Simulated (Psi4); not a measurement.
# KI (SMILES [K][I]): B3LYP/def2-SVP (core potential, sweep point 4)

Aim: the vertical ionisation energy of KI at B3LYP/def2-SVP (core potential, sweep point 4), from 2 runs. 

Program for the calculation: Psi4 1.11.

4 further runs of the same task are left out: 4 set aside as unsound or not needed.

## (1) The molecule

KI: 2 atoms, total charge 0, spin state singlet. As SMILES, `[K][I]`. Geometry: the measured bond length.

Bond lengths: K1–I2 3.048 Å.

## (2) A single-point energy at B3LYP/def2-SVP (core potential, sweep point 4)

File calc.in:

```
memory 1600 mb

molecule geom {
  K      0.000000     0.000000     0.000000
  I      0.000000     0.000000     3.047844
  symmetry c1
}

set {
  basis                def2-SVP
  reference            rks
  puream               true
  scf_type             pk
  dft_radial_points    50
  dft_spherical_points 194
}

energy('b3lyp')
```

Command:

```
$ psi4 -i calc.in -o calc.out -n 1
```

calc.out, cut to the lines that bear on the results:

```text
[...]
    !!!  WARNING: ECP capability is in beta. Please check occupations closely.  !!!
[...]
  Running in c1 symmetry.
[...]
  Nuclear repulsion =   82.471141918106710
[...]
  Multiplicity = 1
[...]
  Nalpha       = 22
  Nbeta        = 22
[...]
    Number of basis functions: 50
[...]
   @RKS iter   1:  -897.48098988540312   -2.86759e+00   1.18655e-02 ADIIS/DIIS
[...]
   @RKS iter   8:  -897.73565750280329   -1.46915e-08   3.59990e-07 DIIS
[...]
    Orbital Energies [Eh]
    ---------------------
    Doubly Occupied:
       1A   -129.814321     2A    -13.244787     3A    -10.589756
       4A    -10.589756     5A    -10.589297     6A     -6.734156
       7A     -4.752591     8A     -4.750549     9A     -4.750549
      10A     -1.801311    11A     -1.800528    12A     -1.800528
      13A     -1.798772    14A     -1.798504    15A     -1.415765
      16A     -0.782730    17A     -0.782730    18A     -0.780385
      19A     -0.580245    20A     -0.199180    21A     -0.185874
      22A     -0.185874
[...]
  @RKS Final Energy:  -897.73565750280329
   => Energetics <=
    Nuclear Repulsion Energy =             82.4711419181067100
    One-Electron Energy =               -1509.0762000765287212
    Two-Electron Energy =                 573.9616886533980278
    DFT Exchange-Correlation Energy =     -45.0922879977792448
    Empirical Dispersion Energy =           0.0000000000000000
    VV10 Nonlocal Energy =                  0.0000000000000000
    Total Energy =                       -897.7356575028032921
[...]
 Multipole Moments:
 ------------------------------------------------------------------------------------
     Multipole            Electronic (a.u.)      Nuclear  (a.u.)        Total (a.u.)
 ------------------------------------------------------------------------------------
 L = 1.  Multiply by 2.5417464519 to convert [e a0] to [Debye]
 Dipole X            :         -0.0000028            0.0000000           -0.0000028
 Dipole Y            :         -0.0000015            0.0000000           -0.0000015
 Dipole Z            :         45.6819201          -49.9014529           -4.2195328
 Magnitude           :                                                    4.2195328
[...]
```

It took 2.2 s on 1 thread of Intel Xeon Platinum 8375C at 2.90GHz (Ice Lake), shared host; peak memory 0.24 GiB.

## (3) The doublet cation

File job.in:

```
memory 1.6 GB

molecule {
  1 2
  K      0.000000     0.000000     0.000000
  I      0.000000     0.000000     3.047844
  symmetry c1
}

set {
  basis def2-SVP
  reference uks
  puream true
  scf_type pk
  dft_radial_points 50
  dft_spherical_points 194
  maxiter 100
}

e_tot = energy('b3lyp')
```

Command:

```
$ psi4 job.in job.out -n 1
```

job.out, cut to the lines that bear on the results:

```text
[...]
    !!!  WARNING: ECP capability is in beta. Please check occupations closely.  !!!
[...]
  Running in c1 symmetry.
[...]
  Nuclear repulsion =   82.471141918106710
[...]
  Multiplicity = 2
[...]
  Nalpha       = 22
  Nbeta        = 21
[...]
    Number of basis functions: 50
[...]
   @UKS iter   1:  -897.34412125485153   -2.73072e+00   7.78970e-03 ADIIS/DIIS
[...]
   @UKS iter  10:  -897.43912486388308   -1.83469e-08   6.89911e-07 DIIS
[...]
   @S^2 Observed:                7.512512363E-01
[...]
    Orbital Energies [Eh]
    ---------------------
    Alpha Occupied:
       1A   -130.020939     2A    -13.449836     3A    -10.795054
       4A    -10.794791     5A    -10.794791     6A     -7.039591
       7A     -5.072801     8A     -5.048480     9A     -5.048478
      10A     -2.119011    11A     -2.112158    12A     -2.112156
      13A     -2.092336    14A     -2.092068    15A     -1.617030
      16A     -0.988335    17A     -0.980360    18A     -0.980360
      19A     -0.882527    20A     -0.508393    21A     -0.455445
      22A     -0.455441
    Alpha Virtual:
      23A     -0.200478    24A     -0.132665    25A     -0.132665
[...]
  @UKS Final Energy:  -897.43912486388308
   => Energetics <=
    Nuclear Repulsion Energy =             82.4711419181067100
    One-Electron Energy =               -1497.7780831567192763
    Two-Electron Energy =                 562.7497353302228476
    DFT Exchange-Correlation Energy =     -44.8819189554933402
    Empirical Dispersion Energy =           0.0000000000000000
    VV10 Nonlocal Energy =                  0.0000000000000000
    Total Energy =                       -897.4391248638830803
[...]
 Multipole Moments:
 ------------------------------------------------------------------------------------
     Multipole            Electronic (a.u.)      Nuclear  (a.u.)        Total (a.u.)
 ------------------------------------------------------------------------------------
 L = 1.  Multiply by 2.5417464519 to convert [e a0] to [Debye]
 Dipole X            :          0.0000013            0.0000000            0.0000013
 Dipole Y            :          0.0000047            0.0000000            0.0000047
 Dipole Z            :         46.1152777          -49.9014529           -3.7861752
 Magnitude           :                                                    3.7861752
[...]
```

It took 2.5 s on 1 thread of Intel Xeon Platinum 8375C at 2.90GHz (Ice Lake), shared host; peak memory 0.24 GiB.

## (4) Outcome

At B3LYP/def2-SVP (core potential, sweep point 4):

| quantity | value |
| --- | --- |
| singlet KI: total energy | -897.73566 Eh |
| singlet KI: dipole moment | 10.72 D |
| singlet KI: HOMO energy | -5.06 eV |
| singlet KI: LUMO energy | -1.80 eV |
| singlet KI: HOMO–LUMO gap | 3.26 eV |
| doublet cation: total energy | -897.43912 Eh |
| doublet cation: HOMO energy (highest over α and β) | -12.08 eV |
| doublet cation: LUMO energy (lowest over α and β) | -10.82 eV |
| doublet cation: ⟨S²⟩ | 0.751 |
| vertical ionisation energy (to the doublet cation) | 8.069 eV |

**Reading.** The vertical ionisation energy comes to 8.07 eV (186 kcal/mol). −ε(HOMO) before ionisation, 5.06 eV, is 3.01 eV below this ionisation energy.
